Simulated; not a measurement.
# Hg2HBr: what a guessed cell relaxes into, part 2 of 2

Aim: relax a trial structure of Hg2HBr and see where it ends.

DFT PBE, scalar-relativistic, plane waves, PAW. The steps go on from the part before.

### 4 Final relaxation

The end of the coarse run is made exact in the group found at a tolerance of 0.06 Å and reduced to its primitive cell.

Input file input.yaml:

```yaml
crystal:
  lattice:
    - [1.8584858324, 1.0729972956, 7.4459268091]
    - [-1.8584858324, 1.0729972956, 7.4459268091]
    - [0.0, -2.1459945912, 7.4459268091]
  atoms:
    - { symbol: Hg, position: [0.6427686641, 0.6427686641, 0.6427686641] }
    - { symbol: Hg, position: [0.4075744389, 0.4075744389, 0.4075744389] }
    - { symbol: H, position: [0.9561127581, 0.9561127581, 0.9561127581] }
    - { symbol: Br, position: [0.1602108089, 0.1602108089, 0.1602108089] }
basis:
  ecutwfc: 420
kpoints:
  mp_grid: { grid: [15, 15, 15] }
hamiltonian:
  xc: pbe
scf:
  occupations: { method: gaussian, width: 0.1 }
output:
  forces: true
  stress: true
  eigenvalues: true
  write_density: true
  write_potential: true
  elf: true
  volumetric_format: npy
relax:
  adjacent_minimum: "off"
  f_tol: 0.01
  max_steps: 80
  cell: { stress_tol: 0.05 }
```

The run is started by

```sh
$ dft run input.yaml --threads 1 --pin off --max-ram 2560MiB --backend cpu --events-out ev --progress --plain --runs-dir out
```

The log of the run:

```text
Warning: RAYON_NUM_THREADS=1 ignored (pool sized by the plan → 1); use --threads N
basis.fft_grid_basis auto: the FFT boxes are laid along the combinations [[1, -1, 0], [0, 1, 0], [0, -1, 1]] of the cell's own vectors, 3.717, 7.749 and 3.717 Å long. The dense box has 25×54×25 points. Along the cell's own vectors, as sized, it would have 54×54×54, 4.67 times as many. Of the 6 symmetry operations that the crystal satisfies within crystal.symmetry.tolerance (time reversal apart; of a slab, those that keep its plane) the dense box along the cell's own vectors carries 6, and the one as laid loses 4 of those. basis.fft_grid_basis: typed keeps the cell's own vectors: state it where this run's energies or levels are differenced outside the engine with another run's, or held beside a run that keeps those vectors. Those combinations have planes normal to reciprocal vector 3, as the cell's own vectors have. Each planar average written beside output.write_density, output.write_potential has a row for each plane of the box: 25. The volumetric files lie along those combinations, not along the cell's own vectors: a cube or XSF file states them, and fields.json those of NumPy files.
Engine: dft, aarch64-unknown-linux-gnu
Pseudopotentials: kind: paw
Pseudopotential: Hg, paw, valence charge 20, recommended cutoff 420 eV (normal), Hg.paw
Pseudopotential: H, paw, valence charge 1, recommended cutoff 420 eV (normal), H.paw
Pseudopotential: Br, paw, valence charge 7, recommended cutoff 420 eV (normal), Br.paw
Functional definition: PBE
  parameter kappa = 0.804
  parameter beta = 0.06672455060314922
  exchange = pbe_x(kappa = kappa, mu = beta*pi^2/3)
  correlation = pbe_c(beta = beta)
Crystal: 4 atoms, lattice volume = 89.090 Å³
Basis set: ecut = 420 eV, 1729 PW (Γ), FFT grids on a1−a2, a2, −a2+a3, exchange–correlation on 50×108×50 points (8 copies of the dense FFT grid, shifted against one another)
Bands: 29, of which v1, the nominal top of the filled ones, is band 24 counted from 1 (23 counted from 0)
Symmetry: 6 space group operations
Space group: R3m (ITA 160), of the structure as read, at distance tolerance 4.5e-5 Å
k-points: 344 of 3375 (time reversal used)
Non-local potential: Hg, projectors of the file, l = 0: 3, l = 1: 2, l = 2: 2, l = 3: 1
Non-local potential: H, projectors of the file, l = 0: 2, l = 1: 1
Non-local potential: Br, projectors of the file, l = 0: 2, l = 1: 2, l = 2: 2
PAW form: soft (Blöchl's): semilocal exchange-correlation on the pseudo side does not see the compensation charge
PAW one-centre angular grid: Hg, 590 points (default); XC on 64 Gauss nodes
PAW one-centre angular grid: H, 110 points (default); XC on 64 Gauss nodes
PAW one-centre angular grid: Br, 110 points (default); XC on 64 Gauss nodes
Initial density: superposition of atomic densities (neutral atoms: chi_scale 0, normalization atom), corrected by the library's trained network
Initial wavefunctions: pseudopotential atomic-orbital guess
Functional: x = pbe(κ = 0.804, μ = 0.2195149727645171), c = pbe(β = 0.06672455060314922)
SCF iter   1: F=—  HF=-30425.221744 eV  |F-HF|=—  |Δ(HF+E_count)|=         —  Δρ=1.90e-3  dr2=4.12e-3  ethr=1.77e-3  ⟨swp⟩=6.0  Hψ=40825  notcnv=0
preconditioner: auto → LDOS  [metal: Δε(μ)=0.005 eV  Ē_g=10.403 eV  σ=0.100 eV  W_gap=0.03  n_scr=28 (ndim 8)  ℏωp=22.3 eV  f_vac=0.049  D(μ)=1.53/eV (n_scr^D=4)  β→1.0]
SCF iter   2: F=—  HF=-30425.224163 eV  |F-HF|=—  |Δ(HF+E_count)|=   2.42e-3  Δρ=1.38e-3  dr2=3.92e-3  ethr=8.58e-6  ⟨swp⟩=3.3  Hψ=23025  notcnv=0
SCF iter   3: F=—  HF=-30425.223132 eV  |F-HF|=—  |Δ(HF+E_count)|=   1.03e-3  Δρ=3.74e-4  dr2=2.12e-4  ethr=8.17e-6  ⟨swp⟩=2.1  Hψ=14538  notcnv=0
SCF iter   4: F=—  HF=-30425.223121 eV  |F-HF|=—  |Δ(HF+E_count)|=   1.17e-5  Δρ=1.00e-4  dr2=9.64e-6  ethr=4.42e-7  ⟨swp⟩=2.0  Hψ=15211  notcnv=0
SCF iter   5: F=—  HF=-30425.223118 eV  |F-HF|=—  |Δ(HF+E_count)|=   3.11e-6  Δρ=3.20e-5  dr2=9.92e-7  ethr=2.01e-8  ⟨swp⟩=2.0  Hψ=16138  notcnv=0
SCF iter   6: F=-30425.223118 eV  HF=-30425.223118 eV  |F-HF|=5.99e-9  |Δ(HF+E_count)|=   1.18e-7  Δρ=8.87e-6  dr2=8.65e-8  ethr=2.08e-10  ⟨swp⟩=10.8  Hψ=76070  notcnv=0
SCF 1 converged in 6 iterations: F = -30425.223118 eV  dr2 = 8.65e-8
relax step   1: F+E_penalty+E_count = -30425.22311779 eV  Δ(F+E_penalty+E_count) = +0.000e0 eV  max|allowed force component| = 5.197e-2 eV/Å  Δτ_max = 0.0000 Å  P = +0.323 GPa  Ω = 89.090 Å³  (6 SCF iters, dr2 threshold 1.00e-7 eV, accepted)
Crystal: 4 atoms, lattice volume = 90.005 Å³
Basis set: ecut = 420 eV, 1765 PW (Γ), FFT grids on a1−a2, a2, −a2+a3, exchange–correlation on 50×108×50 points (8 copies of the dense FFT grid, shifted against one another)
Initial density: handed on by an earlier stage of this run
Initial wavefunctions: those handed on with the density
iter 1 solved again at ethr=4.21e-6 eV; its pass at ethr=3.10e-3 eV (dr2=2.02e-3 eV) is discarded
SCF iter   1: F=—  HF=-30425.224178 eV  |F-HF|=—  |Δ(HF+E_count)|=         —  Δρ=1.27e-3  dr2=1.85e-3  ethr=4.21e-6  ⟨swp⟩=2.0  Hψ=51280  notcnv=0
preconditioner: auto → LDOS  [metal: Δε(μ)=0.010 eV  Ē_g=10.366 eV  σ=0.100 eV  W_gap=0.05  n_scr=28 (ndim 8)  ℏωp=22.1 eV  f_vac=0.048  D(μ)=1.53/eV (n_scr^D=4)  β→1.0]
SCF iter   2: F=—  HF=-30425.224082 eV  |F-HF|=—  |Δ(HF+E_count)|=   9.67e-5  Δρ=8.39e-4  dr2=1.00e-3  ethr=3.86e-6  ⟨swp⟩=2.0  Hψ=15155  notcnv=0
SCF iter   3: F=—  HF=-30425.223824 eV  |F-HF|=—  |Δ(HF+E_count)|=   2.58e-4  Δρ=2.76e-4  dr2=1.57e-4  ethr=2.09e-6  ⟨swp⟩=2.0  Hψ=15841  notcnv=0
SCF iter   4: F=—  HF=-30425.223798 eV  |F-HF|=—  |Δ(HF+E_count)|=   2.53e-5  Δρ=8.42e-5  dr2=1.50e-5  ethr=3.26e-7  ⟨swp⟩=2.4  Hψ=15443  notcnv=0
SCF iter   5: F=—  HF=-30425.223796 eV  |F-HF|=—  |Δ(HF+E_count)|=   2.81e-6  Δρ=3.35e-5  dr2=1.85e-6  ethr=3.12e-8  ⟨swp⟩=2.4  Hψ=14840  notcnv=0
SCF iter   6: F=-30425.223795 eV  HF=-30425.223795 eV  |F-HF|=4.13e-8  |Δ(HF+E_count)|=   3.94e-7  Δρ=9.28e-6  dr2=9.29e-8  ethr=8.33e-10  ⟨swp⟩=11.2  Hψ=76614  notcnv=0
SCF 2 converged in 6 iterations: F = -30425.223795 eV  dr2 = 9.29e-8
relax step   2: F+E_penalty+E_count = -30425.22379525 eV  Δ(F+E_penalty+E_count) = -6.775e-4 eV  max|allowed force component| = 3.625e-2 eV/Å  Δτ_max = 0.0300 Å  P = -0.145 GPa  Ω = 90.005 Å³  energy of the carried Pulay correction = -2.894e-4 eV  (6 SCF iters, dr2 threshold 4.00e-7 eV, accepted)
Crystal: 4 atoms, lattice volume = 89.854 Å³
Basis set: ecut = 420 eV, 1747 PW (Γ), FFT grids on a1−a2, a2, −a2+a3, exchange–correlation on 50×108×50 points (8 copies of the dense FFT grid, shifted against one another)
iter 1 solved again at ethr=4.08e-7 eV; its pass at ethr=3.10e-3 eV (dr2=1.96e-4 eV) is discarded
SCF iter   1: F=—  HF=-30425.224551 eV  |F-HF|=—  |Δ(HF+E_count)|=         —  Δρ=5.00e-4  dr2=2.08e-4  ethr=4.08e-7  ⟨swp⟩=3.1  Hψ=50814  notcnv=0
preconditioner: auto → LDOS  [metal: Δε(μ)=0.013 eV  Ē_g=10.372 eV  σ=0.100 eV  W_gap=0.07  n_scr=28 (ndim 8)  ℏωp=22.2 eV  f_vac=0.051  D(μ)=1.52/eV (n_scr^D=4)  β→1.0]
SCF iter   2: F=—  HF=-30425.224551 eV  |F-HF|=—  |Δ(HF+E_count)|=   2.08e-7  Δρ=2.67e-4  dr2=1.12e-4  ethr=4.08e-7  ⟨swp⟩=2.0  Hψ=15449  notcnv=0
SCF iter   3: F=—  HF=-30425.224522 eV  |F-HF|=—  |Δ(HF+E_count)|=   2.95e-5  Δρ=1.02e-4  dr2=1.96e-5  ethr=2.33e-7  ⟨swp⟩=2.0  Hψ=15842  notcnv=0
SCF iter   4: F=—  HF=-30425.224529 eV  |F-HF|=—  |Δ(HF+E_count)|=   7.16e-6  Δρ=2.89e-5  dr2=1.80e-6  ethr=4.09e-8  ⟨swp⟩=2.2  Hψ=14903  notcnv=0
SCF iter   5: F=—  HF=-30425.224529 eV  |F-HF|=—  |Δ(HF+E_count)|=   3.29e-7  Δρ=9.95e-6  dr2=1.38e-7  ethr=3.76e-9  ⟨swp⟩=2.6  Hψ=15242  notcnv=0
SCF iter   6: F=-30425.224528 eV  HF=-30425.224528 eV  |F-HF|=4.77e-9  |Δ(HF+E_count)|=   2.71e-8  Δρ=2.52e-6  dr2=8.11e-9  ethr=2.20e-10  ⟨swp⟩=8.1  Hψ=61728  notcnv=0
SCF 3 converged in 6 iterations: F = -30425.224528 eV  dr2 = 8.11e-9
relax step   3: F+E_penalty+E_count = -30425.22452848 eV  Δ(F+E_penalty+E_count) = -7.332e-4 eV  max|allowed force component| = 6.353e-3 eV/Å  Δτ_max = 0.0161 Å  P = -0.004 GPa  Ω = 89.854 Å³  energy of the carried Pulay correction = -2.419e-4 eV  (6 SCF iters, dr2 threshold 1.05e-7 eV, accepted)
[... 10 lines left out ...]
relax step   4: F+E_penalty+E_count = -30425.22473024 eV  Δ(F+E_penalty+E_count) = -2.018e-4 eV  max|allowed force component| = 6.478e-3 eV/Å  Δτ_max = 0.0076 Å  P = +0.024 GPa  Ω = 89.986 Å³  energy of the carried Pulay correction = -2.837e-4 eV  (5 SCF iters, dr2 threshold 2.03e-8 eV, accepted)
[... 12 lines left out ...]
relax step   5: F+E_penalty+E_count = -30425.22470817 eV  Δ(F+E_penalty+E_count) = +2.207e-5 eV  max|allowed force component| = 4.155e-2 eV/Å  Δτ_max = 0.0168 Å  P = +0.114 GPa  Ω = 90.265 Å³  energy of the carried Pulay correction = -3.713e-4 eV  (7 SCF iters, dr2 threshold 1.72e-8 eV, accepted)
[... 11 lines left out ...]
relax step   6: F+E_penalty+E_count = -30425.22493775 eV  Δ(F+E_penalty+E_count) = -2.296e-4 eV  max|allowed force component| = 5.429e-3 eV/Å  Δτ_max = 0.0113 Å  P = +0.046 GPa  Ω = 90.733 Å³  energy of the carried Pulay correction = -5.178e-4 eV  (6 SCF iters, dr2 threshold 1.08e-7 eV, accepted)
[... 10 lines left out ...]
relax step   7: F+E_penalty+E_count = -30425.22491116 eV  Δ(F+E_penalty+E_count) = +2.659e-5 eV  max|allowed force component| = 1.838e-3 eV/Å  Δτ_max = 0.0059 Å  P = +0.011 GPa  Ω = 90.988 Å³  energy of the carried Pulay correction = -5.974e-4 eV  (6 SCF iters, dr2 threshold 7.09e-9 eV, accepted)
[... 12 lines left out ...]
relax step   8: F+E_penalty+E_count = -30425.22485508 eV  Δ(F+E_penalty+E_count) = +5.608e-5 eV  max|allowed force component| = 6.631e-4 eV/Å  Δτ_max = 0.0067 Å  P = -0.001 GPa  Ω = 91.217 Å³  energy of the carried Pulay correction = -6.684e-4 eV  (8 SCF iters, accepted)
Initial wavefunctions: pseudopotential atomic-orbital guess (no wavefunctions were taken with the density)
iter 1 solved again at ethr=1.70e-7 eV; its pass at ethr=3.10e-3 eV (dr2=8.14e-5 eV) is discarded
SCF iter   1: F=—  HF=-30425.224220 eV  |F-HF|=—  |Δ(HF+E_count)|=         —  Δρ=2.50e-4  dr2=1.74e-6  ethr=1.70e-7  ⟨swp⟩=4.0  Hψ=70865  notcnv=0
preconditioner: auto → LDOS  [metal: Δε(μ)=0.003 eV  Ē_g=10.370 eV  σ=0.100 eV  W_gap=0.02  n_scr=28 (ndim 8)  ℏωp=22.0 eV  f_vac=0.082  D(μ)=1.51/eV (n_scr^D=4)  β→1.0]
SCF iter   2: F=—  HF=-30425.225514 eV  |F-HF|=—  |Δ(HF+E_count)|=   1.29e-3  Δρ=1.28e-5  dr2=2.15e-7  ethr=3.63e-9  ⟨swp⟩=2.1  Hψ=16364  notcnv=0
SCF iter   3: F=—  HF=-30425.225514 eV  |F-HF|=—  |Δ(HF+E_count)|=   2.85e-8  Δρ=7.98e-6  dr2=6.57e-8  ethr=4.48e-10  ⟨swp⟩=2.0  Hψ=16530  notcnv=0
SCF iter   4: F=—  HF=-30425.225514 eV  |F-HF|=—  |Δ(HF+E_count)|=   1.79e-8  Δρ=1.24e-6  dr2=1.46e-9  ethr=1.37e-10  ⟨swp⟩=2.0  Hψ=15049  notcnv=0
SCF iter   5: F=—  HF=-30425.225514 eV  |F-HF|=—  |Δ(HF+E_count)|=  4.87e-10  Δρ=6.23e-7  dr2=3.90e-10  ethr=3.05e-12  ⟨swp⟩=2.0  Hψ=16930  notcnv=0
SCF iter   6: F=—  HF=-30425.225514 eV  |F-HF|=—  |Δ(HF+E_count)|=  2.15e-10  Δρ=1.71e-7  dr2=4.50e-11  ethr=1.00e-12  ⟨swp⟩=2.0  Hψ=14521  notcnv=0
SCF iter   7: F=-30425.225514 eV  HF=-30425.225514 eV  |F-HF|=3.64e-12  |Δ(HF+E_count)|=  3.64e-12  Δρ=5.70e-8  dr2=4.60e-12  ethr=1.00e-12  ⟨swp⟩=6.0  Hψ=46875  notcnv=0
SCF 9 converged in 7 iterations: F = -30425.225514 eV  dr2 = 4.60e-12
relax step   9: F+E_penalty+E_count = -30425.22551392 eV  Δ(F+E_penalty+E_count) = -6.588e-4 eV  max|allowed force component| = 6.786e-4 eV/Å  Δτ_max = 0.0000 Å  P = -0.002 GPa  Ω = 91.217 Å³  stress off target by 5.18e-3 GPa  SCF on the basis re-selected at this cell (its energy is not comparable with the rows above)  (7 SCF iters)
basis re-selected at this cell: Δ(F+E_penalty+E_count) = -6.588e-4 eV, ΔP = -0.001 GPa vs the last step (what re-selecting the basis moved, of the pressure what is left beyond the Pulay correction that the steps carried, after the strain that the cell walked since its last selection, with what the two solves' SCF thresholds leave and, on support functions, any second-order correction that the steps lacked; it is no measure of the basis error at this ecutwfc). This SCF's stress stands 5.18e-3 GPa from its target on what of the cell is left free (relax.cell.stress_tol is 5.00e-2 GPa) and its largest allowed force component is 6.79e-4 eV/Å (relax.f_tol is 1.00e-2 eV/Å): within both
SCF converged after 7 iterations
Free energy (F): -30425.225514 eV
Harris-Foulkes:  -30425.225514 eV  (|F-HF|=3.64e-12)
Internal energy: -30425.217984 eV  (E = F + TS)
E sigma→0 (E₀):  -30425.221749 eV
Entropy (-TS):   -0.007530 eV (-1.882 meV/atom)
Fermi energy:    7.783349 eV
--- Per-component energies (eV) ---
  E_band       = -1009.237671
  E_kinetic    = 1350.716433
  E_local      = -7787.900606  (includes V_loc(G=0)·N_el)
  E_nonlocal   = 217.744745
  E_hartree    = 3371.140396
  E_xc         = -711.770855
  E_vxc        = -636.396807  (∫ρ·V_xc dr)
  E_paw        = -22136.491746  (= ΣΔE_a)
  E_vpaw       = -895.683020  (= ΣTr[D̂ρ^β])
  E_aug_tail   = 0.000851  (compensation charges beyond the density's cutoff)
  E_ewald      = -4728.657203
  E_smearing   = -0.007530  (= −TS)
  E_closure    = -0.000000  (closes the sum)
  Σ components = -30425.225514   (vs F -30425.225514, Δ=0.00e0)
--- Forces (eV/Å), atoms counted from 1 ---
  atom   1  Hg    -0.00000000    -0.00000000     0.00067844
  atom   2  Hg     0.00000000    -0.00000000    -0.00038559
  atom   3  H     -0.00000000    -0.00000000     0.00035189
  atom   4  Br    -0.00000000     0.00000000    -0.00064544
  max |Σ_I F_I| component: 7.00e-7 eV/Å
--- Stress (GPa, compression-positive) ---
       -0.001119      -0.000000      -0.000000
       -0.000000      -0.001119       0.000000
       -0.000000       0.000000      -0.005180
  P = ⅓ Tr σ = -0.0025 GPa (-0.025 kbar)
--- Band table (eV; the first three rows and the last of 344) ---
  k-point 0: bands = ["-106.4470", "-106.2139", "-54.8954", "-54.8954", "-54.8921", "-54.6788", "-54.6788", "-54.6709", "-6.6858", "0.2476", "1.1393", "1.2495", "1.2495", "1.4563", "1.4563", "1.9975", "2.0145", "2.0145", "2.2607", "2.2607", "3.2753", "7.3045", "7.3045", "7.3677", "10.6547", "13.4194", "15.5304", "16.6314", "16.6314"]
  k-point 1: bands = ["-106.4470", "-106.2139", "-54.8956", "-54.8955", "-54.8920", "-54.6790", "-54.6789", "-54.6709", "-6.6660", "0.2993", "1.1583", "1.2525", "1.2571", "1.4489", "1.4758", "1.9405", "2.0085", "2.0107", "2.2664", "2.2930", "3.3320", "7.1037", "7.2755", "7.4129", "10.8197", "13.2533", "15.4806", "16.1438", "16.3887"]
  k-point 2: bands = ["-106.4470", "-106.2139", "-54.8961", "-54.8956", "-54.8920", "-54.6793", "-54.6790", "-54.6709", "-6.6093", "0.4402", "1.1640", "1.2758", "1.2986", "1.4447", "1.5318", "1.8312", "1.9971", "2.0068", "2.2786", "2.3426", "3.4938", "6.6362", "7.1948", "7.5306", "11.1161", "12.7652", "14.7951", "15.8242", "15.9183"]
  k-point 343: bands = ["-106.4470", "-106.2139", "-54.8956", "-54.8955", "-54.8921", "-54.6790", "-54.6789", "-54.6709", "-6.6636", "0.2245", "1.0750", "1.2453", "1.2560", "1.4448", "1.4736", "1.9408", "2.0044", "2.0110", "2.2676", "2.2711", "4.1634", "6.0951", "7.1662", "7.2709", "11.6987", "13.6524", "14.8587", "16.1059", "16.3425"]
--- Relaxed structure (8 steps of the walk, 8 accepted, 1 SCFs on fresh bases) ---
  F+E_penalty+E_count = -30425.22551392 eV   max|allowed force component| = 6.786e-4 eV/Å   (the final SCF, on the basis selected at the relaxed cell)
  cell:  # Å, volume = 91.2166 Å³
    - [1.8555196525487243, 1.0712847708856468, 7.648073430409273]
    - [-1.8555196525487243, 1.0712847708856468, 7.648073430409273]
    - [-8.430319601696029e-33, -2.1425695417712936, 7.648073430409273]
  atoms:
    - { symbol: Hg, position: [0.6442491511641469, 0.6442491511641469, 0.6442491511641469] }
    - { symbol: Hg, position: [0.4079376946146264, 0.4079376946146264, 0.4079376946146264] }
    - { symbol: H, position: [0.9563874706413722, 0.9563874706413722, 0.9563874706413722] }
    - { symbol: Br, position: [0.15809235357985463, 0.15809235357985463, 0.15809235357985463] }
```

It took 25 min on 1 thread of Arm Neoverse N1, shared host; peak memory 0.97 GiB.

Step by step:

| step | energy from step 1 (eV/cell) | largest force component (eV/Å) | pressure (GPa) | volume (Å³) |
| --- | --- | --- | --- | --- |
| 1 | 0.0000 | 0.0520 | 0.32 | 89.09 |
| 2 | -0.0007 | 0.0362 | -0.14 | 90.00 |
| 3 | -0.0014 | 0.0064 | 0.00 | 89.85 |
| 4 | -0.0016 | 0.0065 | 0.02 | 89.99 |
| 5 | -0.0016 | 0.0416 | 0.11 | 90.27 |
| 6 | -0.0018 | 0.0054 | 0.05 | 90.73 |
| 7 | -0.0018 | 0.0018 | 0.01 | 90.99 |
| 8 | -0.0017 | 0.0007 | 0.00 | 91.22 |
| 9 | -0.0024 | 0.0007 | 0.00 | 91.22 |

Step 1 is the start. Step 9 repeats the geometry before it on a plane-wave basis chosen anew for that cell, so its energy need not be comparable with the rows above.

Lengths and angles in the start's conventional setting:

|  | before | after | change |
| --- | --- | --- | --- |
| a (Å) | 3.717 | 3.711 | -0.2 % |
| b (Å) | 3.717 | 3.711 | -0.2 % |
| c (Å) | 22.338 | 22.944 | +2.7 % |
| volume (Å³/atom) | 22.27 | 22.80 | +2.4 % |
| shortest distance (Å) | 2.192 | 2.197 | +0.2 % |
| space group (0.01 Å) | R3m | R3m | same |

Forces and stress were held to the start's 6 operations: a distortion of lower symmetry was not tested.

Axes a, b and c in the maps are those of this run's conventional cell (a, b, c = 3.711, 3.711, 22.944 Å).

Density in a lattice plane of the grid's cell (edges 3.71 and 22.94 Å, at 0.000 of the third edge), which holds Hg and H and Br.

Values in e/Å³, 12 rows by 6 columns:
```
 0.08  0.05  0.04  0.04  0.04  0.05
 0.03  0.06  0.24  0.43  0.24  0.06
 0.04  0.07  0.25  0.50  0.26  0.07
 7.91  2.37  0.20  0.08  0.20  2.38
 0.14  0.09  0.04  0.03  0.04  0.09
 0.03  0.07  0.25  0.43  0.25  0.07
15.03  4.75  0.26  0.07  0.26  4.75
 0.09  0.10  0.20  0.34  0.20  0.10
 0.02  0.02  0.04  0.05  0.04  0.02
 0.30  1.17  0.24  0.05  0.24  1.17
 0.08  0.10  0.26  0.48  0.25  0.10
 0.09  0.09  0.20  0.36  0.20  0.09
```
Columns run along the first of these edges and rows up along the second, over one cell in 6 and 12 even steps from the bottom left corner. Atoms in the plane (fractional): Hg at (0.00, 0.64), Hg at (0.00, 0.41), H at (0.00, 0.96), Br at (0.00, 0.16).

ELF in the same plane.

Ten even steps from '0' (0.01) to '9' (1.00):
```
982228
100000
016761
004640
002220
221212
742124
321112
000100
017871
321412
742024
221212
012221
000100
884048
076067
421212
002220
212221
```
Columns run along the first of these edges and rows up along the second, over one cell in 6 and 20 even steps from the bottom left corner. Atoms in the plane (fractional): Hg at (0.00, 0.64), Hg at (0.00, 0.41), H at (0.00, 0.96), Br at (0.00, 0.16).

Both are smooth fields of the valence electrons: close to the nuclei they are not physical.

The highest ELF values outside the cores: 1.00 at H; 0.89 beside Br, off the lines to its neighbours, 0.8 Å from Br; 0.89 in the shell around Br, 0.8 Å from Br.

### 5 Summary of results

What follows sums up all 2 parts. Changes of volume or cell count from the first structure of part 1.

| quantity | value |
| --- | --- |
| symmetry at the end (tolerance 0.05 Å) | space group R3m (No. 160) |
| conventional cell | a = 3.711 Å, b = 3.711 Å, c = 22.944 Å, α = 90.00°, β = 90.00°, γ = 120.00° |
| volume | 22.80 Å³/atom |
| energy over the elements (uncorrected; H, N, O, F and Cl as molecules) | +0.18 eV/atom |
| gap on the mesh | none (metal) |

The space group R3m (No. 160) is kept, and the volume per atom grows by 15.9 % from the first guess. With a positive formation energy it can't be a ground state. No finished test with a distortion of lower symmetry is shown, so the end may be a saddle point. The runs treat Hg without spin-orbit coupling.
